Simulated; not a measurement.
# MgBe2Te2O: from a guess to a relaxed structure

Where does this trial cell of MgBe2Te2O go when cell and atoms are let free?

Computed with an electronic-structure code (DFT PBE, scalar-relativistic, plane waves, PAW, unless a step's input says otherwise).

1 further run of the same task is left out (it didn't finish).

### Step 1. The system as given

It takes space group P4mm (No. 99, tetragonal). Conventional cell: a = 4.560 Å, b = 4.560 Å, c = 5.983 Å, α = 90.00°, β = 90.00°, γ = 90.00°. Around Mg (site symmetry 4mm) lie 1 Te at 2.17 Å and 4 Be at 2.30 Å. Be (site symmetry 2mm) is surrounded by 2 Te at 2.29 Å and 2 Mg at 2.30 Å. Around Te (site symmetry 4mm) lie 4 Be at 2.29 Å and 1 O at 2.54 Å. Around Te (site symmetry 4mm) lie 1 Mg at 2.17 Å. Around O (site symmetry 4mm) lie 1 Te at 2.54 Å.

Structure file:

```cif
data_structure
_symmetry_space_group_name_H-M 'P 1'
_symmetry_Int_Tables_number 1
_cell_length_a 4.5598
_cell_length_b 4.5598
_cell_length_c 5.9833
_cell_angle_alpha 90.000
_cell_angle_beta 90.000
_cell_angle_gamma 90.000
_cell_volume 124.40
loop_
_atom_site_label
_atom_site_type_symbol
_atom_site_fract_x
_atom_site_fract_y
_atom_site_fract_z
_atom_site_occupancy
Mg1 Mg 0.50000 0.50000 0.78714 1
Be1 Be 0.50000 0.00000 0.73748 1
Be2 Be 0.00000 0.50000 0.73748 1
Te1 Te 0.00000 0.00000 0.76577 1
Te2 Te 0.50000 0.50000 0.14898 1
O1 O 0.00000 0.00000 0.19012 1
```

The cell is invented: random cell by space group and Wyckoff sites (P4mm, No. 99). Its size is a rough estimate.

### Step 2. A first look at the guess

Contents of input.yaml:

```yaml
crystal:
  lattice:
    - [4.55975137, 0.0, 0.0]
    - [0.0, 4.55975137, 0.0]
    - [0.0, 0.0, 5.98326232]
  atoms:
    - { symbol: Mg, position: [0.5, 0.5, 0.78713643] }
    - { symbol: Be, position: [0.5, 0.0, 0.73747745] }
    - { symbol: Be, position: [0.0, 0.5, 0.73747745] }
    - { symbol: Te, position: [0.0, 0.0, 0.76576904] }
    - { symbol: Te, position: [0.5, 0.5, 0.14898259] }
    - { symbol: O, position: [0.0, 0.0, 0.19011909] }
basis:
  ecutwfc: 420
kpoints:
  mp_grid: { grid: [4, 4, 4] }
hamiltonian:
  xc: pbe
scf:
  occupations: { method: gaussian, width: 0.1 }
  lower_state_search: "off"
output:
  forces: true
  stress: true
  eigenvalues: true
```

The run is started by

```bash
$ dft run input.yaml --threads 1 --pin off --max-ram 2560MiB --backend cpu --events-out ev --progress --plain --runs-dir out
```

Log, shortened:

```text
Warning: RAYON_NUM_THREADS=1 ignored (pool sized by the plan → 1); use --threads N
[...]
Pseudopotentials: kind: paw
Pseudopotential: Mg, paw, valence charge 10, recommended cutoff 420 eV (normal), Mg.paw
Pseudopotential: Be, paw, valence charge 2, recommended cutoff 420 eV (normal), Be.paw
Pseudopotential: Te, paw, valence charge 16, recommended cutoff 420 eV (normal), Te.paw
Pseudopotential: O, paw, valence charge 6, recommended cutoff 420 eV (normal), O.paw
Functional definition: PBE
[...]
Crystal: 6 atoms, lattice volume = 124.400 Å³
Basis set: ecut = 420 eV, 2443 PW (Γ), exchange–correlation on 64×64×80 points (8 copies of the dense FFT grid, shifted against one another)
[...]
SCF converged after 10 iterations
Free energy (F): -16625.939350 eV
[...]
E sigma→0 (E₀):  -16625.914226 eV
Entropy (-TS):   -0.050249 eV (-8.375 meV/atom)
Fermi energy:    6.550827 eV
[...]
--- Forces (eV/Å), atoms counted from 1 ---
  atom   1  Mg     0.00000000     0.00000000    -6.60006354
  atom   2  Be     0.00000000     0.00000000    -0.07867868
  atom   3  Be     0.00000000     0.00000000    -0.07867868
  atom   4  Te     0.00000000     0.00000000     1.20194560
  atom   5  Te     0.00000000     0.00000000     6.69176948
  atom   6  O      0.00000000     0.00000000    -1.13634292
[...]
--- Stress (GPa, compression-positive) ---
       13.114971       0.000000       0.000000
        0.000000      13.114971       0.000000
        0.000000       0.000000       9.639773
  P = ⅓ Tr σ = 11.9566 GPa (119.566 kbar)
--- Band table (eV; the first three rows and the last of 18) ---
[...]
```

Wall time 9.7 s (1 thread of Intel Xeon at 2.70GHz, shared host); peak memory 0.38 GiB.

The probe gives pressure 12.0 GPa, largest force 6.69 eV/Å, gap on this mesh none (metal). A cheap, loose relaxation comes first.

### Step 3. A loose first relaxation

Changes to input.yaml since step 2:

```diff
@@ -25 +25,6 @@
   eigenvalues: true
+relax:
+  adjacent_minimum: "off"
+  f_tol: 0.04
+  max_steps: 70
+  cell: { stress_tol: 0.4 }
```

The run is started by

```bash
$ dft run input.yaml --threads 1 --pin off --max-ram 2560MiB --backend cpu --events-out ev --progress --plain --runs-dir out
```

Log:

```text
Warning: RAYON_NUM_THREADS=1 ignored (pool sized by the plan → 1); use --threads N
Engine: dft, x86_64-unknown-linux-gnu
Pseudopotentials: kind: paw
Pseudopotential: Mg, paw, valence charge 10, recommended cutoff 420 eV (normal), Mg.paw
Pseudopotential: Be, paw, valence charge 2, recommended cutoff 420 eV (normal), Be.paw
Pseudopotential: Te, paw, valence charge 16, recommended cutoff 420 eV (normal), Te.paw
Pseudopotential: O, paw, valence charge 6, recommended cutoff 420 eV (normal), O.paw
Functional definition: PBE
  parameter kappa = 0.804
  parameter beta = 0.06672455060314922
  exchange = pbe_x(kappa = kappa, mu = beta*pi^2/3)
  correlation = pbe_c(beta = beta)
Crystal: 6 atoms, lattice volume = 124.400 Å³
Basis set: ecut = 420 eV, 2443 PW (Γ), exchange–correlation on 64×64×80 points (8 copies of the dense FFT grid, shifted against one another)
Bands: 32, of which v1, the nominal top of the filled ones, is band 26 counted from 1 (25 counted from 0)
Symmetry: 8 space group operations
Space group: P4mm (ITA 99), of the structure as read, at distance tolerance 5.0e-5 Å
k-points: 18 of 64 (time reversal used)
Non-local potential: Mg, projectors of the file, l = 0: 3, l = 1: 2, l = 2: 1
Non-local potential: Be, projectors of the file, l = 0: 2, l = 1: 2, l = 2: 1
Non-local potential: Te, projectors of the file, l = 0: 2, l = 1: 2, l = 2: 2, l = 3: 2
Non-local potential: O, projectors of the file, l = 0: 2, l = 1: 2, l = 2: 1
PAW form: soft (Blöchl's): semilocal exchange-correlation on the pseudo side does not see the compensation charge
PAW one-centre angular grid: Mg, 110 points (default); XC on 64 Gauss nodes
PAW one-centre angular grid: Be, 110 points (default); XC on 64 Gauss nodes
PAW one-centre angular grid: Te, 590 points (default); XC on 64 Gauss nodes
PAW one-centre angular grid: O, 110 points (default); XC on 64 Gauss nodes
Initial density: superposition of atomic densities (neutral atoms: chi_scale 0, normalization atom), corrected by the library's trained network
Initial wavefunctions: pseudopotential atomic-orbital guess
Functional: x = pbe(κ = 0.804, μ = 0.2195149727645171), c = pbe(β = 0.06672455060314922)
SCF iter   1: F=—  HF=-16625.956271 eV  |F-HF|=—  |Δ(HF+E_count)|=         —  Δρ=6.56e-3  dr2=7.58e-2  ethr=1.77e-3  ⟨swp⟩=9.3  Hψ=2959  notcnv=0
preconditioner: auto → LDOS  [metal: Δε(μ)=0.032 eV  Ē_g=7.327 eV  σ=0.100 eV  W_gap=0.18  n_scr=28 (ndim 8)  ℏωp=16.3 eV  f_vac=0.036  D(μ)=9.53/eV (n_scr^D=106)  β→1.0]
SCF iter   2: F=—  HF=-16625.945559 eV  |F-HF|=—  |Δ(HF+E_count)|=   1.07e-2  Δρ=4.87e-3  dr2=3.73e-2  ethr=1.46e-4  ⟨swp⟩=2.0  Hψ=1132  notcnv=0  defer=10
SCF iter   3: F=—  HF=-16625.940932 eV  |F-HF|=—  |Δ(HF+E_count)|=   4.63e-3  Δρ=1.86e-3  dr2=9.44e-3  ethr=7.18e-5  ⟨swp⟩=2.0  Hψ=908  notcnv=0  defer=10
SCF iter   4: F=—  HF=-16625.939862 eV  |F-HF|=—  |Δ(HF+E_count)|=   1.07e-3  Δρ=1.07e-3  dr2=1.86e-3  ethr=1.81e-5  ⟨swp⟩=2.0  Hψ=847  notcnv=0  defer=10
SCF iter   5: F=—  HF=-16625.939546 eV  |F-HF|=—  |Δ(HF+E_count)|=   3.16e-4  Δρ=5.36e-4  dr2=5.65e-4  ethr=3.58e-6  ⟨swp⟩=2.0  Hψ=759  notcnv=0  defer=10
SCF iter   6: F=—  HF=-16625.939527 eV  |F-HF|=—  |Δ(HF+E_count)|=   1.87e-5  Δρ=2.82e-4  dr2=1.67e-4  ethr=1.09e-6  ⟨swp⟩=1.0  Hψ=566  notcnv=0  defer=10
SCF iter   7: F=—  HF=-16625.939519 eV  |F-HF|=—  |Δ(HF+E_count)|=   8.06e-6  Δρ=1.17e-4  dr2=2.72e-5  ethr=3.21e-7  ⟨swp⟩=1.0  Hψ=566  notcnv=0  defer=10
SCF iter   8: F=—  HF=-16625.939350 eV  |F-HF|=—  |Δ(HF+E_count)|=   1.69e-4  Δρ=3.90e-5  dr2=3.33e-6  ethr=5.22e-8  ⟨swp⟩=2.7  Hψ=979  notcnv=0  defer=10
SCF iter   9: F=—  HF=-16625.939350 eV  |F-HF|=—  |Δ(HF+E_count)|=   4.14e-8  Δρ=1.58e-5  dr2=4.69e-7  ethr=6.40e-9  ⟨swp⟩=3.0  Hψ=974  notcnv=0  defer=10
SCF iter  10: F=-16625.939350 eV  HF=-16625.939350 eV  |F-HF|=1.87e-8  |Δ(HF+E_count)|=   8.53e-8  Δρ=4.88e-6  dr2=5.33e-8  ethr=1.92e-10  ⟨swp⟩=6.2  Hψ=2427  notcnv=0
SCF 1 converged in 10 iterations: F = -16625.939350 eV  dr2 = 5.33e-8
relax step   1: F+E_penalty+E_count = -16625.93935018 eV  Δ(F+E_penalty+E_count) = +0.000e0 eV  max|allowed force component| = 6.692e0 eV/Å  Δτ_max = 0.0000 Å  P = +11.957 GPa  Ω = 124.400 Å³  (10 SCF iters, dr2 threshold 1.00e-7 eV, accepted)
[... from here on, the SCF cycles and remarks between the steps are left out, and one step in 2 is shown ...]
relax step   2: F+E_penalty+E_count = -16628.19316426 eV  Δ(F+E_penalty+E_count) = -2.254e0 eV  max|allowed force component| = 2.706e0 eV/Å  Δτ_max = 0.1932 Å  P = +3.039 GPa  Ω = 130.996 Å³  energy of the carried Pulay correction = -4.652e-3 eV  (8 SCF iters, dr2 threshold 6.00e-7 eV, accepted)
relax step   4: F+E_penalty+E_count = -16630.63978026 eV  Δ(F+E_penalty+E_count) = -7.024e-1 eV  max|allowed force component| = 1.077e0 eV/Å  Δτ_max = 0.0752 Å  P = +0.256 GPa  Ω = 137.549 Å³  energy of the carried Pulay correction = -9.041e-3 eV  (8 SCF iters, dr2 threshold 6.00e-7 eV, accepted)
relax step   6: F+E_penalty+E_count = -16631.12385232 eV  Δ(F+E_penalty+E_count) = -2.615e-1 eV  max|allowed force component| = 1.018e0 eV/Å  Δτ_max = 0.2000 Å  P = +0.539 GPa  Ω = 137.249 Å³  energy of the carried Pulay correction = -8.845e-3 eV  (8 SCF iters, dr2 threshold 6.00e-7 eV, accepted)
relax step   8: F+E_penalty+E_count = -16632.03291446 eV  Δ(F+E_penalty+E_count) = -5.197e-1 eV  max|allowed force component| = 1.699e0 eV/Å  Δτ_max = 0.1963 Å  P = +0.200 GPa  Ω = 138.189 Å³  energy of the carried Pulay correction = -9.459e-3 eV  (8 SCF iters, dr2 threshold 6.00e-7 eV, accepted)
relax step  10: F+E_penalty+E_count = -16632.72071080 eV  Δ(F+E_penalty+E_count) = -2.773e-1 eV  max|allowed force component| = 1.020e0 eV/Å  Δτ_max = 0.1975 Å  P = +1.374 GPa  Ω = 131.371 Å³  energy of the carried Pulay correction = -4.909e-3 eV  (8 SCF iters, dr2 threshold 6.00e-7 eV, accepted)
relax step  12: F+E_penalty+E_count = -16633.56533957 eV  Δ(F+E_penalty+E_count) = -4.861e-1 eV  max|allowed force component| = 1.074e0 eV/Å  Δτ_max = 0.1909 Å  P = -1.960 GPa  Ω = 128.922 Å³  energy of the carried Pulay correction = -3.215e-3 eV  (8 SCF iters, dr2 threshold 6.00e-7 eV, accepted)
relax step  14: F+E_penalty+E_count = -16634.63551173 eV  Δ(F+E_penalty+E_count) = -5.454e-1 eV  max|allowed force component| = 6.266e-1 eV/Å  Δτ_max = 0.1948 Å  P = -2.446 GPa  Ω = 119.810 Å³  energy of the carried Pulay correction = +3.385e-3 eV  (8 SCF iters, dr2 threshold 6.00e-7 eV, accepted)
relax step  16: F+E_penalty+E_count = -16635.60746145 eV  Δ(F+E_penalty+E_count) = -3.930e-1 eV  max|allowed force component| = 3.930e-1 eV/Å  Δτ_max = 0.1950 Å  P = +0.698 GPa  Ω = 109.763 Å³  energy of the carried Pulay correction = +1.126e-2 eV  (6 SCF iters, dr2 threshold 6.00e-7 eV, accepted)
relax step  18: F+E_penalty+E_count = -16636.10033460 eV  Δ(F+E_penalty+E_count) = -2.425e-1 eV  max|allowed force component| = 1.007e0 eV/Å  Δτ_max = 0.0484 Å  P = +1.376 GPa  Ω = 109.111 Å³  energy of the carried Pulay correction = +1.179e-2 eV  (6 SCF iters, dr2 threshold 6.00e-7 eV, accepted)
relax step  20: F+E_penalty+E_count = -16636.78767124 eV  Δ(F+E_penalty+E_count) = -2.527e-1 eV  max|allowed force component| = 3.550e-1 eV/Å  Δτ_max = 0.1561 Å  P = +2.330 GPa  Ω = 109.525 Å³  energy of the carried Pulay correction = +1.145e-2 eV  (7 SCF iters, dr2 threshold 6.00e-7 eV, accepted)
relax step  22: F+E_penalty+E_count = -16636.80802451 eV  Δ(F+E_penalty+E_count) = -5.652e-3 eV  max|allowed force component| = 9.134e-2 eV/Å  Δτ_max = 0.0270 Å  P = -0.336 GPa  Ω = 112.445 Å³  energy of the carried Pulay correction = +9.092e-3 eV  (6 SCF iters, dr2 threshold 6.00e-7 eV, accepted)
relax step  24: F+E_penalty+E_count = -16636.81085125 eV  Δ(F+E_penalty+E_count) = -8.332e-4 eV  max|allowed force component| = 3.541e-2 eV/Å  Δτ_max = 0.0081 Å  P = +0.040 GPa  Ω = 112.294 Å³  energy of the carried Pulay correction = +9.212e-3 eV  (5 SCF iters, dr2 threshold 6.00e-7 eV, accepted)
relax step  26: F+E_penalty+E_count = -16637.24854447 eV  Δ(F+E_penalty+E_count) = -1.549e-1 eV  max|allowed force component| = 1.262e-1 eV/Å  Δτ_max = 0.0542 Å  P = +1.718 GPa  Ω = 116.302 Å³  energy of the carried Pulay correction = -3.508e-3 eV  (7 SCF iters, dr2 threshold 6.00e-7 eV, accepted)
relax step  28: F+E_penalty+E_count = -16637.42992756 eV  Δ(F+E_penalty+E_count) = -7.062e-2 eV  max|allowed force component| = 1.875e-1 eV/Å  Δτ_max = 0.0799 Å  P = +0.724 GPa  Ω = 123.788 Å³  energy of the carried Pulay correction = -9.912e-3 eV  (7 SCF iters, dr2 threshold 6.00e-7 eV, accepted)
relax step  30: F+E_penalty+E_count = -16637.59056132 eV  Δ(F+E_penalty+E_count) = -8.865e-2 eV  max|allowed force component| = 1.833e-1 eV/Å  Δτ_max = 0.1980 Å  P = -0.820 GPa  Ω = 129.852 Å³  energy of the carried Pulay correction = -1.489e-2 eV  (9 SCF iters, dr2 threshold 6.00e-7 eV, accepted)
relax step  32: F+E_penalty+E_count = -16637.61396549 eV  Δ(F+E_penalty+E_count) = -2.340e-2 eV  max|allowed force component| = 8.104e-2 eV/Å  Δτ_max = 0.0560 Å  P = +0.130 GPa  Ω = 127.386 Å³  energy of the carried Pulay correction = -1.363e-2 eV  (10 SCF iters, accepted)
relax step  34: F+E_penalty+E_count = -16637.61664037 eV  Δ(F+E_penalty+E_count) = -1.441e-3 eV  max|allowed force component| = 1.928e-2 eV/Å  Δτ_max = 0.0073 Å  P = -0.052 GPa  Ω = 127.276 Å³  energy of the carried Pulay correction = -1.348e-2 eV  (6 SCF iters, dr2 threshold 6.00e-7 eV, accepted)
relax step  36: F+E_penalty+E_count = -16637.73755646 eV  Δ(F+E_penalty+E_count) = -3.083e-2 eV  max|allowed force component| = 1.661e-1 eV/Å  Δτ_max = 0.0319 Å  P = +0.360 GPa  Ω = 131.314 Å³  energy of the carried Pulay correction = -3.535e-3 eV  (7 SCF iters, dr2 threshold 6.00e-7 eV, accepted)
relax step  38: F+E_penalty+E_count = -16637.75590469 eV  Δ(F+E_penalty+E_count) = -1.991e-3 eV  max|allowed force component| = 1.734e-2 eV/Å  Δτ_max = 0.0267 Å  P = -0.016 GPa  Ω = 134.785 Å³  energy of the carried Pulay correction = -7.636e-3 eV  (6 SCF iters, dr2 threshold 6.00e-7 eV, accepted)
relax step  39: F+E_penalty+E_count = -16637.77049267 eV  Δ(F+E_penalty+E_count) = -1.459e-2 eV  max|allowed force component| = 1.769e-2 eV/Å  Δτ_max = 0.0000 Å  P = +0.060 GPa  Ω = 134.785 Å³  stress off target by 2.43e-1 GPa  SCF on the basis re-selected at this cell (its energy is not comparable with the rows above)  (7 SCF iters)
[... 1 line left out ...]
SCF converged after 7 iterations
Free energy (F): -16637.770493 eV
Harris-Foulkes:  -16637.770493 eV  (|F-HF|=1.64e-9)
Internal energy: -16637.761329 eV  (E = F + TS)
E sigma→0 (E₀):  -16637.765911 eV
Entropy (-TS):   -0.009164 eV (-1.527 meV/atom)
Fermi energy:    6.810530 eV
--- Per-component energies (eV) ---
  E_band       = -966.895836
  E_kinetic    = 648.976015
  E_local      = -5839.153383  (includes V_loc(G=0)·N_el)
  E_nonlocal   = -468.190940
  E_hartree    = 2949.258516
  E_xc         = -389.570939
  E_vxc        = -379.796353  (∫ρ·V_xc dr)
  E_paw        = -9894.329488  (= ΣΔE_a)
  E_vpaw       = -827.251065  (= ΣTr[D̂ρ^β])
  E_aug_tail   = 0.001996  (compensation charges beyond the density's cutoff)
  E_ewald      = -3644.753105
  E_smearing   = -0.009164  (= −TS)
  E_closure    = -0.000000  (closes the sum)
  Σ components = -16637.770493   (vs F -16637.770493, Δ=0.00e0)
--- Forces (eV/Å), atoms counted from 1 ---
  atom   1  Mg     0.00000000     0.00000000     0.00230289
  atom   2  Be     0.00000000     0.00000000    -0.00222719
  atom   3  Be     0.00000000     0.00000000    -0.00222719
  atom   4  Te    -0.00000000    -0.00000000    -0.00610292
  atom   5  Te    -0.00000000    -0.00000000    -0.00943931
  atom   6  O      0.00000000     0.00000000     0.01768709
  max |Σ_I F_I| component: 6.64e-6 eV/Å
--- Stress (GPa, compression-positive) ---
       -0.031240      -0.000000       0.000000
       -0.000000      -0.031240       0.000000
        0.000000       0.000000       0.242955
  P = ⅓ Tr σ = 0.0602 GPa (0.602 kbar)
--- Band table (eV; the first three rows and the last of 18) ---
[... 4 lines left out ...]
--- Relaxed structure (36 steps of the walk, 35 accepted, 3 SCFs on fresh bases) ---
  F+E_penalty+E_count = -16637.77049267 eV   max|allowed force component| = 1.769e-2 eV/Å   (the final SCF, on the basis selected at the relaxed cell)
  cell:  # Å, volume = 134.7854 Å³
    - [3.6823502875561758, 8.795857730895704e-34, -5.729126958908099e-32]
    - [7.916271957806134e-34, 3.6823502875561758, 0.0]
    - [-7.517705830467466e-32, 0.0, 9.940143584444762]
  atoms:
    - { symbol: Mg, position: [0.5000000000000001, 0.5000000000000001, 0.5036190043752845] }
    - { symbol: Be, position: [0.5000000000000001, 2.138211768073756e-50, 1.0381773020223153] }
    - { symbol: Be, position: [2.69176760868385e-33, 0.5000000000000001, 1.0381773020223153] }
    - { symbol: Te, position: [1.891892892667603e-34, -5.271098971615262e-82, 0.5994706656358744] }
    - { symbol: Te, position: [0.5000000000000001, 0.5000000000000001, 0.19772616760254733] }
    - { symbol: O, position: [-6.3444408168063455e-34, -8.236092143148846e-84, -0.010208391658337207] }
```

Wall time 4.6 min (1 thread of Intel Xeon at 2.70GHz, shared host); peak memory 0.42 GiB.

The steps of the relaxation:

```
step  energy from step 1 (eV/cell)  largest force component (eV/Å)  pressure (GPa)  volume (Å³)
   1                        0.0000                          6.6918           11.96       124.40
   2                       -2.2538                          2.7063            3.04       131.00
   3                       -3.9980                          1.5632            2.55       132.80
   4                       -4.7004                          1.0772            0.26       137.55
   5                       -4.9230                          1.0659            1.03       136.71
   6                       -5.1845                          1.0178            0.54       137.25
   7                       -5.5739                          1.1001           -1.68       138.82
   8                       -6.0936                          1.6993            0.20       138.19
   9                       -6.5040                          0.4765           -1.26       137.07
  10                       -6.7814                          1.0198            1.37       131.37
  11                       -7.1398                          1.1978           -0.47       130.83
  12                       -7.6260                          1.0743           -1.96       128.92
  13                       -8.1508                          0.9934           -2.52       125.67
  14                       -8.6962                          0.6266           -2.45       119.81
  15                       -9.2751                          0.5643           -0.29       112.28
  16                       -9.6681                          0.3930            0.70       109.76
  17                       -9.9185                          0.8601            1.57       108.45
  18                      -10.1610                          1.0073            1.38       109.11
  19                      -10.5956                          0.9372            0.13       109.78
  20                      -10.8483                          0.3550            2.33       109.53
  21                      -10.8630                          0.2232            0.31       111.52
  22                      -10.8687                          0.0913           -0.34       112.44
  23                      -10.8707                          0.0384            0.33       111.72
  24                      -10.8715                          0.0354            0.04       112.29
  25                      -11.1543                          0.0529            2.49       112.29
  26                      -11.3092                          0.1262            1.72       116.30
  27                      -11.4200                          0.0926            1.23       120.06
  28                      -11.4906                          0.1875            0.72       123.79
  29                      -11.5626                          0.2925            0.02       128.10
  30                      -11.6512                          0.1833           -0.82       129.85
  31                      -11.5386                          0.6424            1.80       122.26
  32                      -11.6746                          0.0810            0.13       127.39
  33                      -11.6758                          0.1740           -0.20       127.26
  34                      -11.6773                          0.0193           -0.05       127.28
  35                      -11.7674                          0.0146            0.76       127.28
  36                      -11.7982                          0.1661            0.36       131.31
  37                      -11.8146                          0.0994            0.06       133.88
  38                      -11.8166                          0.0173           -0.02       134.79
  39                      -11.8311                          0.0177            0.06       134.79
```

Step 1 is the start. Steps 25, 35, 39 each repeat the geometry before them on a plane-wave basis chosen anew, so the energy can jump there without any move. Step 31 was tried and not accepted.

|  | before | after | change |
| --- | --- | --- | --- |
| a (Å) | 4.560 | 3.682 | -19.2 % |
| b (Å) | 4.560 | 3.682 | -19.2 % |
| c (Å) | 5.983 | 9.940 | +66.1 % |
| volume (Å³/atom) | 20.73 | 22.46 | +8.3 % |
| shortest distance (Å) | 2.165 | 1.903 | -12.1 % |
| space group (0.01 Å) | P4mm | P4mm | same |

Forces and stress were held to the start's 8 operations: a distortion of lower symmetry was not tested.

(Continued in part 2 of 3.)
